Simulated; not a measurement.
# Be2ZnO3: one candidate of a structure search, part 3 of 3

The task: take a trial cell of Be2ZnO3 to zero force and stress.

DFT PBE, scalar-relativistic, plane waves, PAW.

### Step 5. Relaxation on the finer mesh

The end of the coarse run is made exact in the group found at a tolerance of 0.06 Å and reduced to its primitive cell.

File input.yaml:

```yaml
crystal:
  lattice:
    - [4.1984381873, 0.0, 0.0]
    - [0.0, 4.1984381873, 0.0]
    - [0.0, 0.0, 3.1423873545]
  atoms:
    - { symbol: Be, position: [0.5, 0.0, 0.0] }
    - { symbol: Be, position: [0.0, 0.5, 0.0] }
    - { symbol: Zn, position: [0.5, 0.5, 0.5] }
    - { symbol: O, position: [0.5, 0.0, 0.5] }
    - { symbol: O, position: [0.0, 0.5, 0.5] }
    - { symbol: O, position: [0.0, 0.0, 0.0], spin: 0.78 }
basis:
  ecutwfc: 420
kpoints:
  mp_grid: { grid: [10, 10, 12] }
hamiltonian:
  xc: pbe
scf:
  occupations: { method: gaussian, width: 0.1 }
output:
  forces: true
  stress: true
  eigenvalues: true
  populations: true
  write_density: true
  write_potential: true
  elf: true
  volumetric_format: npy
magnetization:
  spin_polarized: true
relax:
  adjacent_minimum: "off"
  f_tol: 0.01
  max_steps: 80
  cell: { stress_tol: 0.05 }
```

Started as:

```bash
> dft run input.yaml --threads 1 --pin off --max-ram 2560MiB --backend cpu --events-out ev --progress --plain --runs-dir out
```

Log:

```text
Warning: RAYON_NUM_THREADS=1 ignored (pool sized by the plan → 1); use --threads N
Engine: dft, x86_64-unknown-linux-gnu
Pseudopotentials: kind: paw
Pseudopotential: Be, paw, valence charge 2, recommended cutoff 420 eV (normal), Be.paw
Pseudopotential: Zn, paw, valence charge 12, recommended cutoff 420 eV (normal), Zn.paw
Pseudopotential: O, paw, valence charge 6, recommended cutoff 420 eV (normal), O.paw
Functional definition: PBE
  parameter kappa = 0.804
  parameter beta = 0.06672455060314922
  exchange = pbe_x(kappa = kappa, mu = beta*pi^2/3)
  correlation = pbe_c(beta = beta)
Crystal: 6 atoms, lattice volume = 55.390 Å³
Basis set: ecut = 420 eV, 1079 PW (Γ), exchange–correlation on 60×60×48 points (8 copies of the dense FFT grid, shifted against one another)
Bands: 24, of which v1, the nominal top of the filled ones, is band 17 counted from 1 (16 counted from 0)
Symmetry: 16 space group operations
Space group: P4/mmm (ITA 123), of the structure as read, at distance tolerance 3.8e-5 Å
Magnetic group: BNS 123.339 (UNI 999), of the structure as read, at distance tolerance 3.8e-5 Å
k-points: 147 of 1200
Non-local potential: Be, projectors of the file, l = 0: 2, l = 1: 2, l = 2: 1
Non-local potential: Zn, projectors of the file, l = 0: 2, l = 1: 2, l = 2: 3, l = 3: 1
Non-local potential: O, projectors of the file, l = 0: 2, l = 1: 2, l = 2: 1
PAW form: soft (Blöchl's): semilocal exchange-correlation on the pseudo side does not see the compensation charge
PAW one-centre angular grid: Be, 110 points (default); XC on 64 Gauss nodes
PAW one-centre angular grid: Zn, 590 points (default); XC on 64 Gauss nodes
PAW one-centre angular grid: O, 110 points (default); XC on 64 Gauss nodes
Initial density: superposition of atomic densities (chi_scale 0.1, normalization cell, long waves kept (reshape's long-wave potential 0.18 eV rms))
Starting moments: Σ|m| = 0.78 μB on 1 of 6 sites
Initial wavefunctions: pseudopotential atomic-orbital guess
Functional: x = pbe(κ = 0.804, μ = 0.2195149727645171), c = pbe(β = 0.06672455060314922)
SCF iter   1: F=—  HF=-5207.770117 eV  |F-HF|=—  |Δ(HF+E_count)|=         —  Δρ=8.12e-2 (↑6.60e-2 ↓8.12e-2)  dr2=1.01e1  dr2_m=2.25e-1  M=1.014 μB ∫|m|=1.049 μB  β_m=1.00  ethr=3.10e-3  ⟨swp⟩=5.8  Hψ=34803  notcnv=0
preconditioner: auto → Kerker (q_TF=auto, 2.515 Å⁻¹)  [metal: Δε(μ)=0.001 eV  Ē_g=15.494 eV  σ=0.100 eV  W_gap=0.00  n_scr=18 (ndim 8)  ℏωp=29.1 eV  f_vac=0.000  D(μ)=3.72/eV (n_scr^D=38)]
spin=Collinear: Kerker preconditioning applied to the charge; magnetization (m = ρ↑ − ρ↓) channel mixes plain (no charge-response kernel on spin).
SCF iter   2: F=—  HF=-5206.265223 eV  |F-HF|=—  |Δ(HF+E_count)|=    1.50e0  Δρ=3.68e-2 (↑3.30e-2 ↓3.68e-2)  dr2=1.79e0  dr2_m=3.69e-2  M=1.036 μB ∫|m|=1.095 μB  β_m=1.00  ethr=3.10e-3  ⟨swp⟩=2.0  Hψ=15226  notcnv=0  defer=651
SCF iter   3: F=—  HF=-5205.883670 eV  |F-HF|=—  |Δ(HF+E_count)|=   3.82e-1  Δρ=1.85e-2 (↑1.81e-2 ↓1.85e-2)  dr2=5.95e-1  dr2_m=8.38e-4  M=1.016 μB ∫|m|=1.079 μB  β_m=0.30  ethr=3.10e-3  ⟨swp⟩=2.2  Hψ=11191  notcnv=0  defer=599
SCF iter   4: F=—  HF=-5205.715446 eV  |F-HF|=—  |Δ(HF+E_count)|=   1.68e-1  Δρ=8.40e-3 (↑7.08e-3 ↓8.40e-3)  dr2=8.13e-2  dr2_m=3.23e-3  M=0.952 μB ∫|m|=1.020 μB  β_m=0.30  ethr=1.75e-3  ⟨swp⟩=2.0  Hψ=12081  notcnv=0  defer=612
SCF iter   5: F=—  HF=-5205.745995 eV  |F-HF|=—  |Δ(HF+E_count)|=   3.05e-2  Δρ=4.45e-3 (↑4.45e-3 ↓3.33e-3)  dr2=2.73e-2  dr2_m=1.82e-3  M=0.952 μB ∫|m|=1.018 μB  β_m=0.30  ethr=2.39e-4  ⟨swp⟩=2.1  Hψ=14838  notcnv=0  defer=581
SCF iter   6: F=—  HF=-5205.758004 eV  |F-HF|=—  |Δ(HF+E_count)|=   1.20e-2  Δρ=5.27e-3 (↑3.81e-3 ↓5.27e-3)  dr2=1.55e-2  dr2_m=3.94e-3  M=0.912 μB ∫|m|=0.979 μB  β_m=0.30  ethr=8.03e-5  ⟨swp⟩=2.0  Hψ=11079  notcnv=0  defer=580
SCF iter   7: F=—  HF=-5205.757500 eV  |F-HF|=—  |Δ(HF+E_count)|=   5.04e-4  Δρ=3.15e-3 (↑3.15e-3 ↓2.90e-3)  dr2=5.40e-3  dr2_m=1.31e-3  M=0.923 μB ∫|m|=0.987 μB  β_m=1.00  ethr=4.57e-5  ⟨swp⟩=2.6  Hψ=13122  notcnv=0  defer=579
SCF iter   8: F=—  HF=-5205.759967 eV  |F-HF|=—  |Δ(HF+E_count)|=   2.47e-3  Δρ=1.15e-3 (↑7.48e-4 ↓1.15e-3)  dr2=5.02e-4  dr2_m=2.74e-4  M=0.907 μB ∫|m|=0.969 μB  β_m=0.30  ethr=1.59e-5  ⟨swp⟩=2.7  Hψ=11093  notcnv=0  defer=579
SCF iter   9: F=—  HF=-5205.761560 eV  |F-HF|=—  |Δ(HF+E_count)|=   1.59e-3  Δρ=1.04e-3 (↑1.04e-3 ↓7.78e-4)  dr2=1.04e-3  dr2_m=4.66e-5  M=0.913 μB ∫|m|=0.974 μB  β_m=1.00  ethr=1.48e-6  ⟨swp⟩=2.0  Hψ=10849  notcnv=0  defer=579
SCF iter  10: F=—  HF=-5205.762059 eV  |F-HF|=—  |Δ(HF+E_count)|=   4.99e-4  Δρ=5.05e-4 (↑5.05e-4 ↓3.34e-4)  dr2=2.59e-4  dr2_m=1.75e-5  M=0.908 μB ∫|m|=0.969 μB  β_m=0.30  ethr=1.48e-6  ⟨swp⟩=2.1  Hψ=9928  notcnv=0  defer=579
SCF iter  11: F=—  HF=-5205.762116 eV  |F-HF|=—  |Δ(HF+E_count)|=   5.74e-5  Δρ=2.90e-4 (↑2.90e-4 ↓2.42e-4)  dr2=3.93e-5  dr2_m=2.52e-5  M=0.906 μB ∫|m|=0.966 μB  β_m=0.30  ethr=7.63e-7  ⟨swp⟩=1.0  Hψ=6491  notcnv=0  defer=579
Mixer restart at iter 11: flushing history
spin-set hold released at iteration 11 (site moments contracting): the magnetisation degrees of freedom join the quasi-Newton model from the next iteration; the mixer history was flushed
SCF iter  12: F=—  HF=-5205.761986 eV  |F-HF|=—  |Δ(HF+E_count)|=   1.30e-4  Δρ=2.26e-4 (↑2.26e-4 ↓2.23e-4)  dr2=2.24e-5  dr2_m=1.92e-5  M=0.905 μB ∫|m|=0.965 μB  β_m=0.65  ethr=1.16e-7  ⟨swp⟩=2.4  Hψ=10924  notcnv=0  defer=579
SCF iter  13: F=—  HF=-5205.762066 eV  |F-HF|=—  |Δ(HF+E_count)|=   7.97e-5  Δρ=1.08e-4 (↑1.08e-4 ↓7.24e-5)  dr2=4.97e-6  dr2_m=1.92e-6  M=0.903 μB ∫|m|=0.962 μB  β_m=0.67  ethr=6.59e-8  ⟨swp⟩=2.0  Hψ=10994  notcnv=0  defer=579
SCF iter  14: F=—  HF=-5205.762067 eV  |F-HF|=—  |Δ(HF+E_count)|=   1.37e-6  Δρ=6.06e-5 (↑3.72e-5 ↓6.06e-5)  dr2=1.67e-6  dr2_m=9.65e-7  M=0.902 μB ∫|m|=0.961 μB  β_m=0.78  ethr=1.46e-8  ⟨swp⟩=2.0  Hψ=10475  notcnv=0  defer=579
SCF iter  15: F=—  HF=-5205.762068 eV  |F-HF|=—  |Δ(HF+E_count)|=   3.37e-7  Δρ=3.48e-5 (↑1.55e-5 ↓3.48e-5)  dr2=8.34e-7  dr2_m=2.12e-7  M=0.902 μB ∫|m|=0.961 μB  β_m=0.81  ethr=4.91e-9  ⟨swp⟩=2.0  Hψ=10416  notcnv=0  defer=579
SCF iter  16: F=—  HF=-5205.762068 eV  |F-HF|=—  |Δ(HF+E_count)|=   9.41e-8  Δρ=1.06e-5 (↑1.06e-5 ↓9.01e-6)  dr2=8.59e-8  dr2_m=1.07e-8  M=0.902 μB ∫|m|=0.961 μB  β_m=0.76  ethr=2.94e-10  ⟨swp⟩=11.2  Hψ=51258  notcnv=0
SCF iter  17: F=—  HF=-5205.762068 eV  |F-HF|=—  |Δ(HF+E_count)|=   7.38e-9  Δρ=4.51e-6 (↑4.44e-6 ↓4.51e-6)  dr2=3.52e-8  dr2_m=3.55e-9  M=0.901 μB ∫|m|=0.960 μB  β_m=0.72  ethr=2.53e-10  ⟨swp⟩=7.5  Hψ=37686  notcnv=0
SCF iter  18: F=-5205.762068 eV  HF=-5205.762068 eV  |F-HF|=1.90e-9  |Δ(HF+E_count)|=   6.18e-9  Δρ=2.75e-6 (↑1.73e-6 ↓2.75e-6)  dr2=3.05e-9  dr2_m=1.59e-9  M=0.901 μB ∫|m|=0.960 μB  ethr=1.03e-10  ⟨swp⟩=6.9  Hψ=35913  notcnv=0
SCF 1 converged in 18 iterations: F = -5205.762068 eV  dr2 = 3.05e-9
relax step   1: F+E_penalty+E_count = -5205.76206787 eV  Δ(F+E_penalty+E_count) = +0.000e0 eV  max|allowed force component| = 1.368e-28 eV/Å  Δτ_max = 0.0000 Å  P = -0.372 GPa  Ω = 55.390 Å³  (18 SCF iters, dr2 threshold 1.00e-7 eV, accepted)
[... from here on, the SCF cycles and remarks between the steps are left out ...]
relax step   2: F+E_penalty+E_count = -5205.76285202 eV  Δ(F+E_penalty+E_count) = -7.841e-4 eV  max|allowed force component| = 3.125e-29 eV/Å  Δτ_max = 0.0000 Å  P = -0.178 GPa  Ω = 55.288 Å³  energy of the carried Pulay correction = +4.929e-4 eV  (5 SCF iters, dr2 threshold 6.00e-7 eV, accepted)
relax step   3: F+E_penalty+E_count = -5205.76420501 eV  Δ(F+E_penalty+E_count) = -1.353e-3 eV  max|allowed force component| = 9.814e-30 eV/Å  Δτ_max = 0.0000 Å  P = +0.109 GPa  Ω = 55.087 Å³  energy of the carried Pulay correction = +1.500e-3 eV  (6 SCF iters, dr2 threshold 3.20e-7 eV, accepted)
relax step   4: F+E_penalty+E_count = -5205.76426556 eV  Δ(F+E_penalty+E_count) = -6.056e-5 eV  max|allowed force component| = 4.089e-29 eV/Å  Δτ_max = 0.0000 Å  P = -0.051 GPa  Ω = 55.095 Å³  energy of the carried Pulay correction = +1.514e-3 eV  (7 SCF iters, dr2 threshold 2.44e-7 eV, accepted)
relax step   5: F+E_penalty+E_count = -5205.76431394 eV  Δ(F+E_penalty+E_count) = -4.837e-5 eV  max|allowed force component| = 8.184e-30 eV/Å  Δτ_max = 0.0000 Å  P = -0.000 GPa  Ω = 55.084 Å³  energy of the carried Pulay correction = +1.558e-3 eV  (5 SCF iters, dr2 threshold 2.69e-8 eV, accepted)
relax step   6: F+E_penalty+E_count = -5205.76278587 eV  Δ(F+E_penalty+E_count) = +1.528e-3 eV  max|allowed force component| = 2.617e-30 eV/Å  Δτ_max = 0.0000 Å  P = -0.043 GPa  Ω = 55.084 Å³  stress off target by 6.13e-2 GPa  SCF on the basis re-selected at this cell (its energy is not comparable with the rows above)  (7 SCF iters)
relax step   7: F+E_penalty+E_count = -5205.76295485 eV  Δ(F+E_penalty+E_count) = -1.690e-4 eV  max|allowed force component| = 4.863e-30 eV/Å  Δτ_max = 0.0000 Å  P = -0.006 GPa  Ω = 55.052 Å³  energy of the carried Pulay correction = +1.602e-4 eV  (7 SCF iters, dr2 threshold 9.40e-9 eV, accepted)
relax step   8: F+E_penalty+E_count = -5205.76281489 eV  Δ(F+E_penalty+E_count) = +1.400e-4 eV  max|allowed force component| = 1.132e-29 eV/Å  Δτ_max = 0.0000 Å  P = -0.009 GPa  Ω = 55.052 Å³  stress off target by 1.21e-2 GPa  SCF on the basis re-selected at this cell (its energy is not comparable with the rows above)  (5 SCF iters)
basis re-selected at this cell: Δ(F+E_penalty+E_count) = +1.400e-4 eV, ΔP = -0.002 GPa vs the last step (what re-selecting the basis moved, of the pressure what is left beyond the Pulay correction that the steps carried, after the strain that the cell walked since its last selection, with what the two solves' SCF thresholds leave and, on support functions, any second-order correction that the steps lacked; it is no measure of the basis error at this ecutwfc). This SCF's stress stands 1.21e-2 GPa from its target on what of the cell is left free (relax.cell.stress_tol is 5.00e-2 GPa) and its largest allowed force component is 1.13e-29 eV/Å (relax.f_tol is 1.00e-2 eV/Å): within both
SCF converged after 5 iterations
Magnetization: 0.8851 μB (17.4425 up, 16.5575 down)
Absolute magnetization: 0.9445 μB (∫|ρ↑−ρ↓|, with the PAW one-centre terms)
Spin contamination: 0.0110 ħ² per cell (⟨S²⟩ above its minimum at these occupations)
Per-site moments (μB) at R_I (Å): [(-0.0023537288540805305, 0.6494704092785779), (-0.002353728854080495, 0.6494704092785779), (0.0034954961429858526, 0.8623793031602123), (0.05217186068311906, 0.6494704092785779), (0.05217186068311908, 0.6494704092785779), (0.6821657491659145, 0.8623793031602123)]
Free energy (F): -5205.762815 eV
Harris-Foulkes:  -5205.762815 eV  (|F-HF|=5.46e-12)
Internal energy: -5205.754828 eV  (E = F + TS)
E sigma→0 (E₀):  -5205.758822 eV
Entropy (-TS):   -0.007987 eV (-1.331 meV/atom)
Fermi energy:    7.522265 eV
--- Per-component energies (eV) ---
  E_band       = 1.119174
  E_kinetic    = 693.693412
  E_local      = -2761.309577  (includes V_loc(G=0)·N_el)
  E_nonlocal   = 769.669247
  E_hartree    = 1090.120810
  E_xc         = -395.429738
  E_vxc        = -372.649440  (∫ρ·V_xc dr)
  E_paw        = -2422.088072  (= ΣΔE_a)
  E_vpaw       = -508.533138  (= ΣTr[D̂ρ^β])
  E_aug_tail   = 0.006887  (compensation charges beyond the density's cutoff)
  E_ewald      = -2180.417797
  E_smearing   = -0.007987  (= −TS)
  E_closure    = -0.000000  (closes the sum)
  Σ components = -5205.762815   (vs F -5205.762815, Δ=0.00e0)
--- Forces (eV/Å), atoms counted from 1 ---
  atom   1  Be    -0.00000000     0.00000000     0.00000000
  atom   2  Be     0.00000000     0.00000000     0.00000000
  atom   3  Zn     0.00000000    -0.00000000     0.00000000
  atom   4  O      0.00000000    -0.00000000     0.00000000
  atom   5  O      0.00000000     0.00000000     0.00000000
  atom   6  O      0.00000000     0.00000000     0.00000000
  max |Σ_I F_I| component: 2.68e-29 eV/Å
--- Stress (GPa, compression-positive) ---
       -0.012061      -0.000000      -0.000000
       -0.000000      -0.012061       0.000000
       -0.000000       0.000000      -0.002338
  P = ⅓ Tr σ = -0.0088 GPa (-0.088 kbar)
--- Band table (eV; the first three rows and the last of 294) ---
  k-point 0 ↑: bands = ["-12.4206", "-11.2059", "-9.5219", "0.0362", "0.5023", "0.5023", "0.6486", "0.7690", "0.7717", "0.7717", "1.0233", "1.5629", "3.3580", "3.3580", "4.9732", "5.4727", "6.6438", "6.6438", "13.7979", "13.7979", "15.6582", "16.3761", "17.6743", "18.2012"]
  k-point 1 ↑: bands = ["-12.3993", "-11.2157", "-9.5511", "0.0403", "0.4445", "0.4445", "0.6506", "0.7825", "0.8854", "0.8854", "1.0219", "1.5808", "3.3946", "3.3946", "5.0312", "5.4679", "6.5600", "6.5600", "13.6715", "13.6715", "15.3723", "16.5089", "17.7489", "17.7654"]
  k-point 2 ↑: bands = ["-12.3390", "-11.2425", "-9.6330", "0.0657", "0.3595", "0.3595", "0.6562", "0.8087", "1.0192", "1.1356", "1.1356", "1.6296", "3.4958", "3.4958", "4.9770", "5.6931", "6.3164", "6.3164", "13.3310", "13.3310", "14.4135", "16.9031", "17.6437", "18.0382"]
  k-point 146 ↓: bands = ["-11.4756", "-11.4756", "-8.7439", "-0.6068", "-0.6068", "-0.4904", "-0.3639", "0.2763", "1.6654", "1.6654", "1.6893", "3.1854", "4.7898", "5.8094", "5.8774", "6.2755", "6.2755", "8.2890", "13.3135", "14.4273", "15.8702", "16.0919", "16.0919", "16.2051"]
--- Relaxed structure (6 steps of the walk, 6 accepted, 2 SCFs on fresh bases) ---
  F+E_penalty+E_count = -5205.76281489 eV   max|allowed force component| = 1.132e-29 eV/Å   (the final SCF, on the basis selected at the relaxed cell)
  cell:  # Å, volume = 55.0521 Å³
    - [4.181232985019211, -3.7121132390521086e-34, -3.4468976857217636e-34]
    - [-3.7121132390521086e-34, 4.181232985019211, -5.170443440108294e-34]
    - [-2.480705149935051e-34, -3.86990003389868e-34, 3.1489474389264385]
  atoms:
    - { symbol: Be, position: [0.5, -8.240854221424873e-37, 1.970138056170918e-37] }
    - { symbol: Be, position: [4.555335159091159e-36, 0.5, -3.5587177293112723e-36] }
    - { symbol: Zn, position: [0.5, 0.5, 0.5] }
    - { symbol: O, position: [0.5, 5.615540186898483e-36, 0.5] }
    - { symbol: O, position: [-9.292659737568248e-36, 0.5, 0.5] }
    - { symbol: O, position: [3.675066336707467e-35, -8.40884445470422e-37, -1.620999666469746e-37] }
--- Löwdin populations: 6 sites ---
  site symbol       q [e]    m [muB]
     0     Be      0.5404    -0.0056
     1     Be      0.5404    -0.0056
     2     Zn     10.7614     0.0056
     3      O      7.2113     0.0631
     4      O      7.2113     0.0631
     5      O      6.7913     0.7713
  spilling = 0.027763 (of n_electrons = 34.000000)
```

Run time: 55 s. Hardware: 1 thread of AMD EPYC 9R45 (Zen 5), shared host; peak memory 0.64 GiB.

The steps of the relaxation:

```csv
step,E - E(step 1) (eV/cell),largest force component (eV/Å),pressure (GPa),volume (Å³)
1,0.0000,0.0000,-0.37,55.39
2,-0.0008,0.0000,-0.18,55.29
3,-0.0021,0.0000,0.11,55.09
4,-0.0022,0.0000,-0.05,55.09
5,-0.0022,0.0000,0.00,55.08
6,-0.0007,0.0000,-0.04,55.08
7,-0.0009,0.0000,-0.01,55.05
8,-0.0007,0.0000,-0.01,55.05
```

Step 1 is the start. Steps 6, 8 each repeat the geometry before them on a plane-wave basis chosen anew, so the energy can jump there without any move.

|  | before | after | change |
| --- | --- | --- | --- |
| a (Å) | 4.198 | 4.181 | -0.4 % |
| b (Å) | 4.198 | 4.181 | -0.4 % |
| c (Å) | 3.142 | 3.149 | +0.2 % |
| volume (Å³/atom) | 9.23 | 9.18 | -0.6 % |
| shortest distance (Å) | 1.571 | 1.574 | +0.2 % |
| space group (0.01 Å) | P4/mmm | P4/mmm | same |

Forces and stress were held to the start's 16 operations: a distortion of lower symmetry was not tested.

By site:

```
atom  moment in the atom's sphere (μB)  Löwdin electrons
 Be1                              0.00              0.54
 Be2                              0.00              0.54
 Zn3                              0.00             10.76
  O4                              0.05              7.21
  O5                              0.05              7.21
  O6                              0.68              6.79
```

The Löwdin counts miss 0.94 of the 34 electrons, which the atomic orbitals do not span, so they are no charges.

Density in a lattice plane of the grid's cell (edges 4.18 and 3.15 Å, at 0.500 of the third edge), which holds Be and Zn and O.

Ten even steps from '0' (0.05 e/Å³) to '9' (37.00 e/Å³):
```
000000000000000000000000
000000000000000000000000
000000000000000000000000
000000000000000000000000
000000000000000000000000
110000000001210000000001
111000000025652000000011
211000000037973000000011
111000000025652000000011
110000000001210000000001
000000000000000000000000
000000000000000000000000
000000000000000000000000
000000000000000000000000
000000000000000000000000
000000000000000000000000
```
Columns run along the first of these edges and rows up along the second, over one cell in 24 and 16 even steps from the bottom left corner. Atoms in the plane (fractional): Be at (0.00, 1.00), Zn at (0.50, 0.50), O at (1.00, 0.50).

ELF in the same plane.

Values, 10 rows by 12 columns:
```
0.12 0.13 0.20 0.27 0.34 0.35 0.34 0.35 0.34 0.27 0.20 0.13
0.69 0.62 0.40 0.23 0.20 0.21 0.21 0.21 0.20 0.23 0.40 0.62
0.85 0.81 0.57 0.21 0.17 0.14 0.10 0.14 0.17 0.21 0.57 0.81
0.64 0.75 0.67 0.21 0.14 0.03 0.01 0.03 0.14 0.21 0.67 0.75
0.28 0.63 0.69 0.22 0.12 0.01 0.00 0.01 0.12 0.22 0.69 0.63
0.64 0.75 0.67 0.21 0.14 0.03 0.01 0.03 0.14 0.21 0.67 0.75
0.85 0.81 0.57 0.21 0.17 0.14 0.10 0.14 0.17 0.21 0.57 0.81
0.69 0.62 0.40 0.23 0.20 0.21 0.21 0.21 0.20 0.23 0.40 0.62
0.12 0.13 0.20 0.27 0.34 0.35 0.34 0.35 0.34 0.27 0.20 0.13
0.01 0.01 0.11 0.29 0.42 0.48 0.49 0.48 0.42 0.29 0.11 0.01
```
Columns run along the first of these edges and rows up along the second, over one cell in 12 and 10 even steps from the bottom left corner. Atoms in the plane (fractional): Be at (0.00, 1.00), Zn at (0.50, 0.50), O at (1.00, 0.50).

Both are smooth fields of the valence electrons: close to the nuclei they are not physical.

Spin density (up less down) in a lattice plane of the grid's cell (edges 4.18 and 3.15 Å, at 0.500 of the third edge), which holds Be and Zn and O.

Values in e/Å³, 10 rows by 12 columns:
```
0.00 0.00 0.00 0.00 0.00 0.00 0.00 0.00 0.00 0.00 0.00 0.00
0.00 0.00 0.00 0.00 0.00 0.00 0.00 0.00 0.00 0.00 0.00 0.00
0.01 0.00 0.00 0.00 0.00 0.00 0.00 0.00 0.00 0.00 0.00 0.00
0.05 0.01 0.00 0.00 0.00 0.00 0.00 0.00 0.00 0.00 0.00 0.01
0.12 0.02 0.00 0.00 0.00 0.00 0.00 0.00 0.00 0.00 0.00 0.02
0.05 0.01 0.00 0.00 0.00 0.00 0.00 0.00 0.00 0.00 0.00 0.01
0.01 0.00 0.00 0.00 0.00 0.00 0.00 0.00 0.00 0.00 0.00 0.00
0.00 0.00 0.00 0.00 0.00 0.00 0.00 0.00 0.00 0.00 0.00 0.00
0.00 0.00 0.00 0.00 0.00 0.00 0.00 0.00 0.00 0.00 0.00 0.00
0.00 0.00 0.00 0.00 0.00 0.00 0.01 0.00 0.00 0.00 0.00 0.00
```
Columns run along the first of these edges and rows up along the second, over one cell in 12 and 10 even steps from the bottom left corner. Atoms in the plane (fractional): Be at (0.00, 1.00), Zn at (0.50, 0.50), O at (1.00, 0.50).

Maxima of ELF outside the ion cores: 0.86 in the shell around O, 0.6 Å from O; 0.84 beside O, off the lines to its neighbours, 0.7 Å from O; 0.49 on the Zn–Zn line, 1.6 Å from Zn.

### Step 6. Changing settings: chi_scale 0.0

input.yaml: that of step 5 with these lines changed.

```diff
@@ -20,11 +20,7 @@
   occupations: { method: gaussian, width: 0.1 }
+  initial_density: { chi_scale: 0.0 }
 output:
   forces: true
+  eigenvalues: true
   stress: true
-  eigenvalues: true
-  populations: true
-  write_density: true
-  write_potential: true
-  elf: true
-  volumetric_format: npy
 magnetization:
```

Started as:

```bash
> dft run input.yaml --threads 1 --pin off --max-ram 2560MiB --backend cpu --events-out ev --progress --plain --runs-dir out
```

Log, shortened:

```text
Warning: RAYON_NUM_THREADS=1 ignored (pool sized by the plan → 1); use --threads N
[...]
[... 5 set-up lines as earlier in the session ...]
[...]
Crystal: 6 atoms, lattice volume = 55.390 Å³
[...]
    - [-5.457551329857112e-34, 2.480705149935051e-34, 3.149006118250905]
  atoms:
    - { symbol: Be, position: [0.5, 7.463228598173725e-36, 1.8681241829300897e-36] }
    - { symbol: Be, position: [1.3349492628894325e-35, 0.5, -1.9474596473755963e-36] }
    - { symbol: Zn, position: [0.5, 0.5, 0.5] }
    - { symbol: O, position: [0.5, 7.753011750580566e-36, 0.5] }
    - { symbol: O, position: [-1.941350257571225e-35, 0.5, 0.5] }
    - { symbol: O, position: [5.046028505856155e-35, -9.596879550647532e-36, -3.817843877917613e-36] }
```

Wall time 52 s (1 thread of AMD EPYC 9R45 (Zen 5), shared host); peak memory 0.63 GiB.

```
    run     ending  energy change  pressure (GPa)  gap (eV)  abs. moment (μB)  force (eV/Å)  cycles  time
 step 5  converged              0             0.0      0.00              0.94          0.00       -  55 s
variant  converged   0.0 meV/atom             0.0      0.00              0.94          0.00       -  52 s
```

With the changed start the energy agrees within 0.5 meV/atom.

### Step 7. Results

The summary covers parts 1 to 3. Changes of volume or cell count from the first structure of part 1.

| quantity | value |
| --- | --- |
| symmetry at the end (tolerance 0.05 Å) | space group P4/mmm (No. 123) |
| conventional cell | a = 4.181 Å, b = 4.181 Å, c = 3.149 Å, α = 90.00°, β = 90.00°, γ = 90.00° |
| volume | 9.18 Å³/atom |
| energy over the elements (uncorrected; H, N, O, F and Cl as molecules) | -1.05 eV/atom |
| gap on the mesh | none (metal) |
| total moment | 0.89 μB/cell |

What this shows: The symmetry goes from space group P4mm (No. 99) to space group P4/mmm (No. 123), and the volume per atom shrinks by 18.2 % from the first guess. A negative formation energy is needed for stability but isn't enough; other structures and compounds were not set against it here. No finished test with a distortion of lower symmetry is shown, so the end may be a saddle point. Other magnetic orders were not searched.
